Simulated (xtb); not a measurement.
**GFN1-xTB run of [BCl2F2]− (SMILES F[B-](F)(Cl)Cl)**

What is the vertical ionisation energy of [BCl2F2]− at GFN1-xTB? 

The results are computed with xtb 6.7.1.

5 further runs of the same task are left out: 5 set aside as unsound or not needed.

### Step 1. The structure to begin with

[BCl2F2]−: 5 atoms, total charge -1, spin state singlet. SMILES: `F[B-](F)(Cl)Cl`. Geometry: relaxed at GFN2-xTB.

Bond lengths: F1–B2 1.370 Å, B2–F3 1.371 Å, B2–Cl4 1.869 Å, B2–Cl5 1.870 Å. Angles: F1–B2–F3 109.7°, F1–B2–Cl4 109.5°, F1–B2–Cl5 109.4°, F3–B2–Cl4 109.5°, F3–B2–Cl5 109.4°, Cl4–B2–Cl5 109.3°.

### Step 2. Energy and gradient at GFN1-xTB

detailed.inp reads:

```
$chrg -1
$spin 0
$end
```

struc.xyz reads:

```xyz
5

F      0.311720    -0.222790     1.389390
B      0.060260    -0.087850     0.049000
F      0.628750    -1.131130    -0.635890
Cl    -1.786240    -0.082920    -0.242250
Cl     0.785510     1.524690    -0.560260
```

Launch:

```bash
xtb struc.xyz --grad --gfn 1 --input detailed.inp > struc.out 2> xtb.err
```

Log, shortened:

```text
* xtb version 6.7.1
[...]
          :  # basis functions                  32          :
[...]
          :  # electrons                        32          :
[...]
          :  Hamiltonian                  GFN1-xTB          :
[...]
          :  net charge                         -1          :
          :  unpaired electrons                  0          :
[...]
   *** convergence criteria satisfied after 11 iterations ***
[...]
         ::                     SUMMARY                     ::
         :::::::::::::::::::::::::::::::::::::::::::::::::::::
         :: total energy             -20.635957609442 Eh    ::
         :: gradient norm              0.013876696087 Eh/a0 ::
         :: HOMO-LUMO gap              8.515069763006 eV    ::
         ::.................................................::
         :: SCC energy               -20.669795376064 Eh    ::
         :: -> electrostatic           0.140989591464 Eh    ::
         :: repulsion energy           0.035379663490 Eh    ::
         :: dispersion energy         -0.001541896868 Eh    ::
         :: halogen bond corr.         0.000000000000 Eh    ::
         :: add. restraining           0.000000000000 Eh    ::
         :: total charge              -1.000000000000 e     ::
         :::::::::::::::::::::::::::::::::::::::::::::::::::::
[...]
        16        2.0000           -0.2897977              -7.8858 (HOMO)
        17                          0.0231254               0.6293 (LUMO)
[...]
     #   Z sym  total        # sym  WBO       # sym  WBO       # sym  WBO
 ---------------------------------------------------------------------------
     1   9 F    0.976 --     2 B    0.885
     2   5 B    3.254 --     1 F    0.885     3 F    0.884     4 Cl   0.743
                             5 Cl   0.742
     3   9 F    0.975 --     2 B    0.884
     4  17 Cl   0.821 --     2 B    0.743
     5  17 Cl   0.820 --     2 B    0.742
 ---------------------------------------------------------------------------
[...]
          | TOTAL ENERGY              -20.635957609442 Eh   |
          | GRADIENT NORM               0.013876696087 Eh/α |
          | HOMO-LUMO GAP               8.515069763006 eV   |
           -------------------------------------------------
[...]
```

Standard error:

```text
normal termination of xtb
```

Wall time 0.047 s (1 thread of Intel Xeon Platinum 8259CL at 2.50GHz (Skylake/Cascade Lake), shared host).

### Step 3. Doublet neutral BCl2F2 at the same level

.CHRG reads:

```
0
```

.UHF reads:

```
1
```

struc.xyz reads:

```xyz
5

F      0.31172000    -0.22279000     1.38939000
B      0.06026000    -0.08785000     0.04900000
F      0.62875000    -1.13113000    -0.63589000
Cl    -1.78624000    -0.08292000    -0.24225000
Cl     0.78551000     1.52469000    -0.56026000
```

Launch:

```bash
xtb struc.xyz --grad --gfn 1 -P 1 > out.txt
```

Log, shortened:

```text
* xtb version 6.7.1
[...]
          :  # basis functions                  32          :
[...]
          :  # electrons                        31          :
[...]
          :  Hamiltonian                  GFN1-xTB          :
[...]
          :  net charge                          0          :
          :  unpaired electrons                  1          :
[...]
   *** convergence criteria satisfied after 10 iterations ***
[...]
         ::                     SUMMARY                     ::
         :::::::::::::::::::::::::::::::::::::::::::::::::::::
         :: total energy             -20.252820293303 Eh    ::
         :: gradient norm              0.035352082746 Eh/a0 ::
         :: HOMO-LUMO gap              7.928553568217 eV    ::
         ::.................................................::
         :: SCC energy               -20.286658059925 Eh    ::
         :: -> electrostatic           0.055636912531 Eh    ::
         :: repulsion energy           0.035379663490 Eh    ::
         :: dispersion energy         -0.001541896868 Eh    ::
         :: halogen bond corr.         0.000000000000 Eh    ::
         :: add. restraining           0.000000000000 Eh    ::
         :: total charge               0.000000000001 e     ::
         :::::::::::::::::::::::::::::::::::::::::::::::::::::
[...]
        16        1.0135           -0.4842132             -13.1761 (HOMO)
        17                         -0.1928443              -5.2476 (LUMO)
[...]
     #   Z sym  total        # sym  WBO       # sym  WBO       # sym  WBO
 ---------------------------------------------------------------------------
     1   9 F    1.025 --     2 B    0.910
     2   5 B    3.286 --     1 F    0.910     3 F    0.909     4 Cl   0.735
                             5 Cl   0.733
     3   9 F    1.025 --     2 B    0.909
     4  17 Cl   1.196 --     2 B    0.735     5 Cl   0.383
     5  17 Cl   1.194 --     2 B    0.733     4 Cl   0.383
 ---------------------------------------------------------------------------
[...]
          | TOTAL ENERGY              -20.252820293303 Eh   |
          | GRADIENT NORM               0.035352082746 Eh/α |
          | HOMO-LUMO GAP               7.928553568217 eV   |
           -------------------------------------------------
[...]
```

Standard error:

```text
normal termination of xtb
```

It took 0.038 s on 1 thread of Intel Xeon Platinum 8259CL at 2.50GHz (Skylake/Cascade Lake), shared host.

### Step 4. Outcome

Level: GFN1-xTB.

```
                                           quantity         value
                    singlet [BCl2F2]−: total energy  -20.63596 Eh
                     singlet [BCl2F2]−: HOMO energy      -7.89 eV
                     singlet [BCl2F2]−: LUMO energy       0.63 eV
                   singlet [BCl2F2]−: HOMO–LUMO gap       8.52 eV
               singlet [BCl2F2]−: dispersion energy  -4.05 kJ/mol
        singlet [BCl2F2]−: largest force on an atom    0.363 eV/Å
               doublet neutral BCl2F2: total energy  -20.25282 Eh
              doublet neutral BCl2F2: dipole moment        2.92 D
doublet neutral BCl2F2: HOMO energy (partly filled)     -13.18 eV
                doublet neutral BCl2F2: LUMO energy      -5.25 eV
          doublet neutral BCl2F2: dispersion energy  -4.05 kJ/mol
   doublet neutral BCl2F2: largest force on an atom    1.398 eV/Å
vertical detachment energy (to the doublet neutral)     10.426 eV
```

**Reading.** Removing an electron at fixed nuclei costs 10.43 eV (240 kcal/mol). The largest force (singlet [BCl2F2]−) is 0.36 eV/Å: the shape isn't a stationary point for this species at this level. No empirical shift is applied, and without it xTB methods put this difference several eV too high. Mulliken charges (doublet neutral BCl2F2) run from -0.35 on F3 to +0.61 on B2.
